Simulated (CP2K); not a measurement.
**CH3FOSn (SMILES C[O][Sn][F]) at GFN2-xTB**

What is the vertical electron affinity of CH3FOSn at GFN2-xTB? 

The results are computed with CP2K 2026.2.

3 further runs of the same task are left out: 1 that didn't finish, 2 set aside as unsound or not needed.

## Step 1: Starting point

CH3FOSn: 7 atoms, total charge 0, spin state singlet. SMILES: `C[O][Sn][F]`. Geometry: a GFN2-xTB relaxation, a rough one for these elements and not checked as a minimum. This is one conformer, not always the lowest.

Bond lengths: C1–O2 1.411 Å, O2–Sn3 1.998 Å, Sn3–F4 2.095 Å, C1–H5 1.090 Å, C1–H6 1.092 Å, C1–H7 1.093 Å. Angles: C1–O2–Sn3 159.9°, O2–Sn3–F4 106.2°, O2–C1–H5 110.8°, O2–C1–H6 109.6°, O2–C1–H7 109.2°, H5–C1–H6 108.9°, H5–C1–H7 109.3°, H6–C1–H7 109.0°.

## Step 2: A single-point energy at GFN2-xTB

The input, qs.inp:

```
&force_eval
    method QS
    &dft
        &qs
            method XTB
            eps_default 1.0E-10
            &xtb
                gfn_type TBLITE
                &tblite
                    method GFN2
                &end tblite
                check_atomic_charges F
            &end xtb
        &end qs
        &poisson
            periodic NONE
            poisson_solver ANALYTIC
        &end poisson
        # self-consistent field
        &scf
            scf_guess ATOMIC
            eps_scf 1.0E-06
            max_scf 150
            added_mos 4
            &diagonalization
                algorithm STANDARD
            &end diagonalization
            &mixing
                method DIRECT_P_MIXING
                alpha 0.4
            &end mixing
            &smear ON
                method FERMI_DIRAC
                electronic_temperature [K] 300
            &end smear
        &end scf
        # extra output
        &print
            &moments
                periodic F
                reference COM
                max_moment 1
            &end moments
            &mo ON
                energies T
                occupation_numbers T
                ndigits 6
                &each
                    qs_scf 0
                &end each
                add_last NUMERIC
            &end mo
            &hirshfeld OFF
            &end hirshfeld
        &end print
    &end dft
    # structure
    &subsys
        &cell
            abc 12.6 14.4 11.8
            periodic NONE
        &end cell
        &coord
            C      0.319070     1.029960     0.055160
            O      0.169390    -0.268780     0.586460
            Sn    -0.326840    -2.200430     0.707380
            F     -1.242070    -2.682320    -1.114420
            H      0.205460     1.020370    -1.029340
            H     -0.436530     1.690600     0.484420
            H      1.311520     1.410600     0.310330
        &end coord
        &topology
            &center_coordinates
            &end center_coordinates
        &end topology
    &end subsys
&end force_eval
&global
    project qs
    run_type ENERGY
    print_level MEDIUM
&end global
```

Started as:

```console
OMP_NUM_THREADS=1 cp2k.psmp -i qs.inp > qs.out 2>&1
```

Standard output:

```text
CP2K| version string:                                       CP2K version 2026.2
[...]
 GLOBAL| Method name                                                        CP2K
[...]
 GLOBAL| Run type                                                         ENERGY
[...]
                             - Atoms:                                          7
[...]
                             - Spherical basis functions:                     24
[...]
 Number of electrons:                                                         24
[...]
  *** SCF run converged in    39 steps ***
[...]
  Fermi energy:                                                -0.28779136073732
[...]
 TB_DIPOLE| Moment [Debye]          1.14227415      -0.13287861       2.73916604
 TB_DIPOLE| Derivative [a.u.]       0.00000000       0.00000000       0.00000000
[...]
 ENERGY| Total FORCE_EVAL ( QS ) energy [hartree]            -14.662702231429925
[...]
```

It took 1.5 s on 1 thread of Intel Xeon Platinum 8488C (Sapphire Rapids), shared host; peak memory 0.19 GiB.

## Step 3: The doublet anion at the same level

The input, qs.inp:

```
&GLOBAL
  PROJECT qs
  RUN_TYPE ENERGY
  PRINT_LEVEL MEDIUM
&END GLOBAL
&FORCE_EVAL
  METHOD QUICKSTEP
  &DFT
    CHARGE -1
    MULTIPLICITY 2
    UKS T
    &QS
      METHOD XTB
      EPS_DEFAULT 1.0E-10
      &XTB
        GFN_TYPE TBLITE
        &TBLITE
          METHOD GFN2
        &END TBLITE
        CHECK_ATOMIC_CHARGES F
      &END XTB
    &END QS
    &POISSON
      PERIODIC NONE
      POISSON_SOLVER ANALYTIC
    &END POISSON
    &SCF
      SCF_GUESS ATOMIC
      EPS_SCF 1.0E-06
      MAX_SCF 150
      ADDED_MOS 4
      &DIAGONALIZATION
        ALGORITHM STANDARD
      &END DIAGONALIZATION
      &MIXING
        METHOD DIRECT_P_MIXING
        ALPHA 0.4
      &END MIXING
      &SMEAR ON
        METHOD FERMI_DIRAC
        ELECTRONIC_TEMPERATURE [K] 300
      &END SMEAR
    &END SCF
    &PRINT
      &MOMENTS
        PERIODIC F
        REFERENCE COM
        MAX_MOMENT 1
      &END MOMENTS
      &MO ON
        ENERGIES T
        OCCUPATION_NUMBERS T
        NDIGITS 6
        &EACH
          QS_SCF 0
        &END EACH
        ADD_LAST NUMERIC
      &END MO
      &HIRSHFELD OFF
      &END HIRSHFELD
    &END PRINT
  &END DFT
  &SUBSYS
    &CELL
      ABC 12.6 14.4 11.8
      PERIODIC NONE
    &END CELL
    &COORD
      C      0.319070     1.029960     0.055160
      O      0.169390    -0.268780     0.586460
      Sn    -0.326840    -2.200430     0.707380
      F     -1.242070    -2.682320    -1.114420
      H      0.205460     1.020370    -1.029340
      H     -0.436530     1.690600     0.484420
      H      1.311520     1.410600     0.310330
    &END COORD
    &TOPOLOGY
      &CENTER_COORDINATES
      &END CENTER_COORDINATES
    &END TOPOLOGY
  &END SUBSYS
&END FORCE_EVAL
```

Started as:

```console
OMP_NUM_THREADS=1 cp2k.psmp -i qs.inp > qs.out 2>&1
```

Standard output:

```text
CP2K| version string:                                       CP2K version 2026.2
[...]
 GLOBAL| Method name                                                        CP2K
[...]
 GLOBAL| Run type                                                         ENERGY
[...]
                             - Atoms:                                          7
[...]
                             - Spherical basis functions:                     24
[...]
 Number of electrons:                                                         13
[...]
  *** SCF run converged in    17 steps ***
[...]
  Fermi energy:                                                -0.01771318011134
[...]
 TB_DIPOLE| Moment [Debye]          0.90971000      -2.35391703       3.66797069
 TB_DIPOLE| Derivative [a.u.]       0.00000000       0.00000000       0.00000000
[...]
 ENERGY| Total FORCE_EVAL ( QS ) energy [hartree]            -14.806486278280378
[...]
```

Run time: 1.2 s. Hardware: 1 thread of Intel Xeon Platinum 8488C (Sapphire Rapids), shared host; peak memory 0.19 GiB.

## Step 4: Summary of results

At GFN2-xTB:

| quantity | value |
| --- | --- |
| singlet CH3FOSn: total energy | -14.66270 Eh |
| singlet CH3FOSn: dipole moment (from atomic charges alone) | 2.97 D |
| singlet CH3FOSn: HOMO energy | -11.10 eV |
| singlet CH3FOSn: LUMO energy | -6.94 eV |
| singlet CH3FOSn: HOMO–LUMO gap | 4.17 eV |
| doublet anion: total energy | -14.80649 Eh |
| doublet anion: HOMO energy (highest over α and β) | -0.77 eV |
| doublet anion: LUMO energy (lowest over α and β) | -0.20 eV |
| vertical electron affinity (to the doublet anion) | 3.913 eV |

In words: At fixed nuclei the extra electron is bound by 3.91 eV (378 kJ/mol). A minimal valence basis can't be trusted even for the sign of an electron affinity. xTB total energies overstate such differences by several eV unless an empirical shift is taken off; none is applied here. The dipole (singlet CH3FOSn) comes from point charges on the atoms alone, without atomic dipoles, so it is partial.
